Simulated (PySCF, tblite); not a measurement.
# C₆H₁₆BNS: geometry, infrared bands and NMR shifts

Wanted: the infrared bands and NMR shifts of C₆H₁₆BNS (`CC[C@@H]1C[S@@+](C)[B@H-](C)N1`), by calculation.

The runs use tblite 0.8.0 and PySCF 2.14.0, with density-fitted response routines of our own; the level of theory stands in each step. All values are computed, except where a source is named. Atoms are numbered from 0 throughout.

## Step 1: The molecule as given

25 atoms, charge 0, multiplicity 1; geometry from: force field or distance geometry start.

Bonds of the start (Å): C0–C1 1.50, C1–C2 1.52, C2–C3 1.47, C3–S4 1.75, S4–C5 1.76, S4–B6 1.85, B6–C7 1.60, B6–N8 1.49, N8–C2 1.40, C0–H9 1.10, C0–H10 1.11, C0–H11 1.12, C1–H12 1.09, C1–H13 1.13, C2–H14 1.10, C3–H15 1.13, C3–H16 1.12, C5–H17 1.12, C5–H18 1.11, C5–H19 1.11, B6–H20 1.19, C7–H21 1.10, C7–H22 1.12, C7–H23 1.09, N8–H24 1.03.

## Step 2: Optimising the geometry with GFN2-xTB

What the job is given:

```
{"job": {"kind": "relax", "xc": "GFN2-xTB", "basis": "xTB"}, "charge": 0, "multiplicity": 1}
C      3.131600     0.146600     0.483300
C      1.990200    -0.773900     0.162500
C      0.730900    -0.495700     0.964900
C     -0.283700    -1.472900     0.536500
S     -1.375700    -0.597700    -0.506900
C     -3.062800    -1.079900    -0.374400
B     -1.009400     1.063100     0.219100
C     -1.005200     2.208800    -0.900200
N      0.335500     0.840900     0.811300
H      3.393500     0.700900    -0.432200
H      2.881200     0.871200     1.285300
H      4.009600    -0.466100     0.812100
H      1.768400    -0.753200    -0.908800
H      2.318800    -1.827100     0.416500
H      0.989300    -0.660900     2.025500
H     -0.796600    -1.962300     1.418400
H      0.224800    -2.249800    -0.091500
H     -3.355900    -1.588800    -1.328600
H     -3.767900    -0.233600    -0.219400
H     -3.246900    -1.786800     0.461500
H     -1.805400     1.401800     1.030600
H     -0.201100     1.971500    -1.606800
H     -2.001000     2.098200    -1.411300
H     -0.927200     3.208900    -0.465200
H      1.054200     1.461200     0.405700
```

Run with:

```console
> OMP_NUM_THREADS=1 python probes_run.py task.json out
```

This one command runs all jobs of the session in turn.

The program printed:

```text
step      E/eV     max force
  0    -771.76877    3.157
  1    -772.30550    1.580
  2    -772.48079    0.960
  3    -772.60517    0.682
  4    -772.69151    0.573
  5    -772.75021    0.549
  6    -772.79334    0.497
  7    -772.83157    0.502
  8    -772.87058    0.474
  9    -772.90846    0.610
 10    -772.93795    0.513
 11    -772.95895    0.373
 12    -772.97937    0.382
 13    -773.00345    0.524
 14    -773.03077    0.608
 15    -773.05845    0.520
 16    -773.08325    0.280
 17    -773.10354    0.300
 18    -773.11994    0.218
 19    -773.13288    0.206
 20    -773.14484    0.214
 21    -773.15874    0.250
 22    -773.17473    0.309
 23    -773.19189    0.327
 24    -773.20856    0.319
 25    -773.22958    0.357
 26    -773.25817    0.398
 27    -773.29420    0.356
 28    -773.32121    0.334
 29    -773.35161    0.381
 30    -773.37345    0.376
 31    -773.39275    0.422
 32    -773.41523    0.443
 33    -773.44608    0.488
 34    -773.46662    0.418
 35    -773.48577    0.264
 36    -773.49978    0.236
 37    -773.51502    0.305
 38    -773.53238    0.352
 39    -773.54777    0.301
 40    -773.55979    0.289
 41    -773.57101    0.269
 42    -773.58423    0.235
 43    -773.59452    0.239
 44    -773.60741    0.182
 45    -773.61616    0.155
 46    -773.62397    0.157
 47    -773.63020    0.153
 48    -773.63595    0.140
 49    -773.64144    0.161
 50    -773.64655    0.154
 51    -773.65197    0.194
 52    -773.65822    0.216
 53    -773.66462    0.221
 54    -773.67205    0.198
 55    -773.67937    0.173
 56    -773.68599    0.161
 57    -773.69237    0.166
 58    -773.69790    0.187
 59    -773.70360    0.178
 60    -773.70879    0.160
 61    -773.71554    0.143
 62    -773.72218    0.165
 63    -773.73058    0.173
 64    -773.73891    0.175
 65    -773.74699    0.188
 66    -773.75401    0.230
 67    -773.76054    0.176
 68    -773.76770    0.184
 69    -773.77528    0.159
 70    -773.78017    0.197
 71    -773.78496    0.177
 72    -773.78824    0.148
 73    -773.79147    0.139
 74    -773.79496    0.151
 75    -773.79838    0.173
 76    -773.80244    0.138
 77    -773.80636    0.125
 78    -773.80924    0.111
 79    -773.81190    0.108
 80    -773.81471    0.124
 81    -773.81680    0.096
 82    -773.81825    0.105
 83    -773.81940    0.075
 84    -773.82043    0.079
 85    -773.82147    0.069
 86    -773.82248    0.065
 87    -773.82330    0.066
 88    -773.82418    0.071
 89    -773.82498    0.076
 90    -773.82586    0.078
 91    -773.82687    0.079
 92    -773.82803    0.076
 93    -773.82920    0.069
 94    -773.83044    0.075
 95    -773.83173    0.073
 96    -773.83304    0.111
 97    -773.83480    0.089
 98    -773.83725    0.140
 99    -773.84006    0.133
100    -773.84399    0.142
101    -773.84810    0.118
102    -773.85082    0.192
103    -773.84630    0.269
104    -773.85383    0.219
105    -773.85516    0.140
106    -773.85708    0.126
107    -773.85907    0.078
108    -773.85968    0.061
109    -773.86042    0.054
110    -773.86126    0.055
111    -773.86181    0.041
112    -773.86224    0.039
113    -773.86261    0.033
114    -773.86305    0.040
115    -773.86357    0.053
116    -773.86412    0.046
117    -773.86459    0.046
118    -773.86502    0.040
119    -773.86545    0.041
120    -773.86585    0.041
121    -773.86617    0.029
122    -773.86642    0.038
123    -773.86667    0.049
124    -773.86697    0.052
125    -773.86729    0.043
126    -773.86756    0.028
127    -773.86779    0.029
128    -773.86799    0.036
129    -773.86824    0.041
130    -773.86853    0.039
131    -773.86889    0.044
132    -773.86928    0.036
133    -773.86966    0.038
134    -773.87004    0.044
135    -773.87045    0.050
136    -773.87095    0.047
137    -773.87149    0.045
138    -773.87199    0.039
139    -773.87244    0.046
140    -773.87293    0.049
141    -773.87355    0.055
142    -773.87448    0.061
143    -773.87533    0.061
144    -773.87594    0.048
145    -773.87629    0.046
146    -773.87660    0.045
147    -773.87686    0.035
148    -773.87722    0.039
149    -773.87742    0.035
150    -773.87778    0.036
151    -773.87801    0.032
152    -773.87819    0.025
153    -773.87831    0.021
154    -773.87843    0.021
155    -773.87853    0.019
156    -773.87862    0.016
157    -773.87870    0.021
158    -773.87879    0.024
159    -773.87891    0.025
160    -773.87905    0.027
161    -773.87920    0.029
162    -773.87935    0.023
163    -773.87951    0.025
164    -773.87963    0.021
165    -773.87975    0.023
166    -773.87985    0.020
167    -773.87996    0.019
168    -773.88007    0.020
169    -773.88017    0.021
170    -773.88027    0.021
171    -773.88038    0.021
172    -773.88050    0.022
173    -773.88063    0.021
174    -773.88078    0.025
175    -773.88093    0.034
176    -773.88109    0.030
177    -773.88125    0.026
178    -773.88141    0.030
179    -773.88158    0.037
180    -773.88174    0.033
181    -773.88189    0.025
182    -773.88202    0.036
183    -773.88218    0.037
184    -773.88239    0.047
185    -773.88262    0.036
186    -773.88275    0.025
187    -773.88281    0.015
188    -773.88286    0.014
189    -773.88290    0.021
190    -773.88296    0.023
191    -773.88299    0.018
192    -773.88302    0.013
193    -773.88305    0.011
194    -773.88307    0.012
195    -773.88309    0.007
```

Along the way: (not every step is listed)

```
step  energy from step 0 (eV)  largest force (eV/Å)
   0                   0.0000                3.1566
   1                  -0.5367                1.5799
   2                  -0.7120                0.9602
   3                  -0.8364                0.6820
   4                  -0.9227                0.5730
   5                  -0.9814                0.5494
   6                  -1.0246                0.4974
   7                  -1.0628                0.5023
   8                  -1.1018                0.4741
  26                  -1.4894                0.3977
  44                  -1.8386                0.1816
  62                  -1.9534                0.1652
  80                  -2.0459                0.1241
  98                  -2.0685                0.1395
 116                  -2.0953                0.0458
 134                  -2.1013                0.0441
 152                  -2.1094                0.0246
 170                  -2.1115                0.0208
 188                  -2.1141                0.0145
 190                  -2.1142                0.0233
 191                  -2.1142                0.0175
 192                  -2.1142                0.0127
 193                  -2.1143                0.0106
 194                  -2.1143                0.0117
 195                  -2.1143                0.0073
```

Close pairs (by a distance rule), those that changed most:

```
  bond  before (Å)  after (Å)  change (Å)
 S4–B6       1.849      4.233      +2.384
 B6–N8       1.486      1.379      -0.107
 C3–S4       1.746      1.828      +0.083
 C2–C3       1.472      1.536      +0.064
 S4–C5       1.760      1.818      +0.058
C3–H15       1.132      1.089      -0.043
 C2–N8       1.402      1.445      +0.043
C1–H13       1.132      1.092      -0.041
```

The next job starts from the end point, and lists it.

## Step 3: Vibrational analysis with GFN2-xTB

What the job is given:

```
{"job": {"kind": "ir", "xc": "GFN2-xTB", "basis": "xTB"}, "charge": 0, "multiplicity": 1}
C      2.933091     0.153922     0.351778
C      1.911290    -0.975871     0.345655
C      0.553159    -0.525220     0.895825
C     -0.430434    -1.704282     0.942105
S     -0.921062    -2.284188    -0.720882
C     -2.495394    -1.396020    -0.915530
B     -0.546393     1.740728     0.536622
C     -1.147468     2.761282    -0.517352
N      0.012538     0.556016     0.104255
H      2.571914     0.998245    -0.230396
H      3.115886     0.496025     1.368051
H      3.874375    -0.185469    -0.073397
H      1.767945    -1.343955    -0.673346
H      2.278128    -1.807086     0.950735
H      0.678463    -0.160499     1.922316
H     -1.345285    -1.423783     1.461608
H      0.023823    -2.556861     1.445459
H     -2.829916    -1.577112    -1.931821
H     -2.341969    -0.333784    -0.752105
H     -3.221905    -1.793535    -0.211526
H     -0.577363     1.958889     1.690739
H     -1.025053     2.439181    -1.549989
H     -2.212519     2.914115    -0.346364
H     -0.683712     3.741561    -0.422381
H      0.046925     0.331848    -0.882230
```

The program printed:

```text
mode    cm-1     km/mol
  1      48.7      1.88
  2      53.0      3.88
  3      83.4      0.12
  4      96.5      1.13
  5     100.1      6.32
  6     124.0      5.59
  7     141.3      0.17
  8     156.0      1.49
  9     195.6      0.53
 10     217.9      0.34
 11     240.4      0.92
 12     270.1      0.91
 13     360.5      0.29
 14     422.8      2.42
 15     453.2      0.74
 16     566.3     11.86
 17     642.6     64.31
 18     700.4      0.72
 19     728.0      7.39
 20     791.5     38.49
 21     795.5      4.74
 22     826.7     11.58
 23     840.5     11.66
 24     883.1     88.24
 25     908.0      4.23
 26     950.7      1.70
 27     959.0     19.89
 28     996.6     18.84
 29    1011.9     23.72
 30    1022.6      6.90
 31    1071.2     19.82
 32    1092.1     12.61
 33    1097.3      3.23
 34    1140.1     18.69
 35    1186.1      3.28
 36    1212.7      3.09
 37    1236.2      4.14
 38    1272.6     14.56
 39    1293.4      4.07
 40    1315.7      8.26
 41    1328.4     10.69
 42    1345.9      3.34
 43    1397.7     22.58
 44    1414.4      1.12
 45    1427.5      1.89
 46    1451.1      2.02
 47    1454.9      7.04
 48    1476.6    249.08
 49    1489.3     52.35
 50    1497.4      3.50
 51    1503.5      0.55
 52    1504.9      1.62
 53    1517.8     23.38
 54    2593.5    169.16
 55    2921.8     32.66
 56    2972.3     35.46
 57    2985.2     24.20
 58    2998.2     13.54
 59    2998.8     25.62
 60    3006.3     48.18
 61    3016.2     60.71
 62    3017.7     17.33
 63    3026.1     26.24
 64    3034.7     44.22
 65    3037.8      2.03
 66    3039.7     41.42
 67    3044.0     22.45
 68    3060.7      5.54
 69    3405.1      3.52
```

The strongest bands and the atoms that carry them (share of the mass-weighted mode):

```
cm⁻¹  km/mol                                  atoms
 643    64.3            H20 20 %, N8 20 %, H24 15 %
 883    88.2  B6 25 %, H20 21 %, H22 19 %, H23 18 %
1477   249.1                       N8 31 %, B6 22 %
1489    52.4                     H12 36 %, H13 34 %
2594   169.2                               H20 92 %
3006    48.2                     H22 73 %, H23 17 %
3016    60.7                     H21 72 %, H23 14 %
3035    44.2                               H10 80 %
```

The optimised geometry no longer has the bonds of the starting formula, so what follows describes that rearranged structure.

## Step 4: NMR shieldings: PBE0/pcSseg-1

The job, as its differences from that of step 3:

```diff
@@ -1,2 +1,2 @@
-{"job": {"kind": "ir", "xc": "GFN2-xTB", "basis": "xTB"}, "charge": 0, "multiplicity": 1}
+{"job": {"kind": "nmr", "xc": "PBE0", "basis": "pcSseg-1"}, "charge": 0, "multiplicity": 1}
 C      2.933091     0.153922     0.351778
```

With the program's defaults for keys left out, this is: GIAO PBE0/pcSseg-1 NMR shielding, non-relativistic, gas phase.

The program printed:

```text
coarse grid: 20208 points
cycle   1  E = -715.3964546447  dE =  7.239e-01  |g| = 5.067e-01  |ddm| = 4.243e+00
cycle   2  E = -715.3958649071  dE =  5.897e-04  |g| = 5.289e-01  |ddm| = 9.256e-01
cycle   3  E = -715.4658370499  dE = -6.997e-02  |g| = 6.243e-02  |ddm| = 4.634e-01
cycle   4  E = -715.4665164558  dE = -6.794e-04  |g| = 3.256e-02  |ddm| = 8.386e-02
cycle   5  E = -715.4667350572  dE = -2.186e-04  |g| = 8.280e-03  |ddm| = 2.740e-02
cycle   6  E = -715.4667502336  dE = -1.518e-05  |g| = 1.725e-03  |ddm| = 8.666e-03
cycle   7  E = -715.4667508379  dE = -6.043e-07  |g| = 5.900e-04  |ddm| = 2.194e-03
final grid: 187152 points
cycle   8  E = -715.5221100351  dE = -7.713e-05  |g| = 1.164e-02  |ddm| = 4.691e-02
cycle   9  E = -715.5220932568  dE =  1.678e-05  |g| = 1.432e-02  |ddm| = 2.200e-02
cycle  10  E = -715.5221435786  dE = -5.032e-05  |g| = 1.577e-03  |ddm| = 1.318e-02
cycle  11  E = -715.5221441666  dE = -5.879e-07  |g| = 3.538e-04  |ddm| = 1.739e-03
cycle  12  E = -715.5221441926  dE = -2.602e-08  |g| = 1.066e-04  |ddm| = 3.746e-04
cycle  13  E = -715.5221441953  dE = -2.699e-09  |g| = 2.981e-05  |ddm| = 1.419e-04
cycle  14  E = -715.5221441955  dE = -1.914e-10  |g| = 6.670e-06  |ddm| = 2.848e-05
converged SCF energy = -715.5221441955

GIAO shielding tensors (ppm)
atom      isotropic    diamagn.    paramagn.     s11        s22        s33       span
  0 C      173.753     245.708     -71.955    163.084    171.154    187.020     23.936
  1 C      155.659     249.553     -93.895    140.599    155.098    171.279     30.681
  2 C      124.419     244.173    -119.754    112.569    120.645    140.043     27.474
  3 C      135.718     250.576    -114.858    122.987    136.504    147.663     24.676
  4 S      600.234    1057.524    -457.290    455.670    546.693    798.339    342.668
  5 C      162.234     251.856     -89.622    141.695    159.051    185.957     44.263
  6 B       60.207     196.497    -136.289     18.567     48.188    113.867     95.300
  7 C      180.284     252.416     -72.132    168.760    179.532    192.560     23.800
  8 N      115.546     325.640    -210.094     12.827    152.733    181.079    168.252
  9 H       30.403      30.567      -0.164     24.958     31.329     34.922      9.964
 10 H       30.973      29.194       1.780     26.565     28.527     37.829     11.264
 11 H       30.636      27.454       3.182     25.781     27.668     38.459     12.677
 12 H       29.855      32.112      -2.257     24.494     31.165     33.906      9.412
 13 H       30.627      31.723      -1.097     24.940     30.287     36.653     11.714
 14 H       28.446      33.728      -5.283     26.216     27.013     32.107      5.891
 15 H       29.333      32.763      -3.430     24.205     29.344     34.450     10.245
 16 H       28.974      31.957      -2.984     23.306     28.410     35.205     11.900
 17 H       29.929      29.785       0.144     25.152     26.265     38.370     13.219
 18 H       29.133      33.186      -4.053     21.487     30.632     35.279     13.792
 19 H       29.439      29.576      -0.137     24.095     27.060     37.162     13.067
 20 H       26.744      32.764      -6.020     25.195     26.182     28.854      3.659
 21 H       31.621      32.747      -1.126     27.727     31.562     35.573      7.847
 22 H       31.304      29.602       1.702     27.712     28.818     37.383      9.670
 23 H       31.133      29.077       2.056     27.687     27.865     37.848     10.161
 24 H       26.943      36.489      -9.546     23.328     27.933     29.568      6.241
```

It took 1.7 min on 1 thread of Arm Neoverse N1, shared host; peak memory 1.1 GiB.

The references, computed at this level on geometries of the same kind, shield at (ppm): 1H TMS 31.72, 13C TMS 186.9, 15N NH3 267.7, 11B BF3·OEt2 100.1, 33S CS2 504. Their shielding less the atom's gives the shift. The references are single molecules in the gas phase, so shifts against H2O, NH3, PH3, H3PO4 or CFCl3 are not on the usual liquid scales and can be off by tens of ppm. Each atom is listed at this fixed geometry, with no averaging over motion; a spectrum would average atoms that exchange fast.

```
atoms  σ (ppm)  δ (ppm)
   C2    124.4     62.5
   C3    135.7     51.2
   C1    155.7     31.3
   C5    162.2     24.7
   C0    173.8     13.2
   C7    180.3      6.6
  H20    26.74     4.97
  H24    26.94     4.77
  H14    28.45     3.27
  H16    28.97     2.74
  H18    29.13     2.58
  H15    29.33     2.38
  H19    29.44     2.28
  H12    29.86     1.86
  H17    29.93     1.79
   H9    30.40     1.31
  H13    30.63     1.09
  H11    30.64     1.08
  H10    30.97     0.74
  H23    31.13     0.58
  H22    31.30     0.41
  H21    31.62     0.10
   S4      600      -97
   B6     60.2     39.9
   N8    115.5    152.2
```

The run also stored atomic charges by several schemes (e):

| atoms | Mulliken | IAO | Hirshfeld | ESP fit |
| --- | --- | --- | --- | --- |
| C0 | -0.25 | -0.42 | -0.12 | -0.50 |
| C1 | -0.23 | -0.26 | -0.07 | 0.20 |
| C2 | -0.09 | 0.01 | 0.03 | 0.01 |
| C3 | -0.24 | -0.34 | -0.08 | -0.45 |
| S4 | -0.09 | 0.05 | 0.00 | -0.17 |
| C5 | -0.39 | -0.50 | -0.12 | -0.44 |
| B6 | 0.29 | 0.11 | 0.13 | 0.49 |
| C7 | -0.53 | -0.57 | -0.20 | -0.72 |
| N8 | -0.47 | -0.36 | -0.15 | -0.43 |

Mayer bond orders: C0–C1 1.07, C1–C2 1.00, C2–C3 1.00, C3–S4 1.00, S4–C5 0.99, S4–B6 0.00, B6–C7 1.02, B6–N8 1.33, N8–C2 0.93.


## Step 5: Results

| quantity | value |
| --- | --- |
| strongest single infrared mode (GFN2-xTB) | 1477 cm⁻¹, 249 km/mol |
| zero-point energy (GFN2-xTB) | 135.1 kcal/mol |
| 13C shifts against TMS (PBE0/pcSseg-1) | 62.5, 51.2, 31.3, 24.7, 13.2, 6.6 ppm |
| 1H shifts against TMS (PBE0/pcSseg-1) | 4.97, 4.77, 3.27, 2.74, 2.58, 2.38, 2.28, 1.86, 1.79, 1.31, 1.09, 1.08, 0.74, 0.58 ppm and more |
| 33S shifts against CS2 (PBE0/pcSseg-1) | -97 ppm |
| 11B shifts against BF3·OEt2 (PBE0/pcSseg-1) | 39.9 ppm |
| 15N shifts against NH3 (PBE0/pcSseg-1) | 152.2 ppm |

**Reading.** The optimisation took 195 steps and gained 2.114 eV; among the close pairs (by a distance rule), S4–B6 changed most, from 1.849 to 4.233 Å. All 69 modes are real, so the xTB geometry is a minimum. The strongest single mode, at 1477 cm⁻¹, is spread over many atoms; the largest shares are those of N8, B6. Unscaled tight-binding wavenumbers are off by several per cent, some by more. Its intensities can rank the bands wrongly. The structure rearranged or came apart on optimisation; the results belong to the end geometry, not to the formula as drawn. Shifts at one fixed geometry are not the observed spectrum, which averages over the motion. At PBE0/pcSseg-1: The largest span, 343 ppm, is at S4, where the paramagnetic term is -457 ppm.
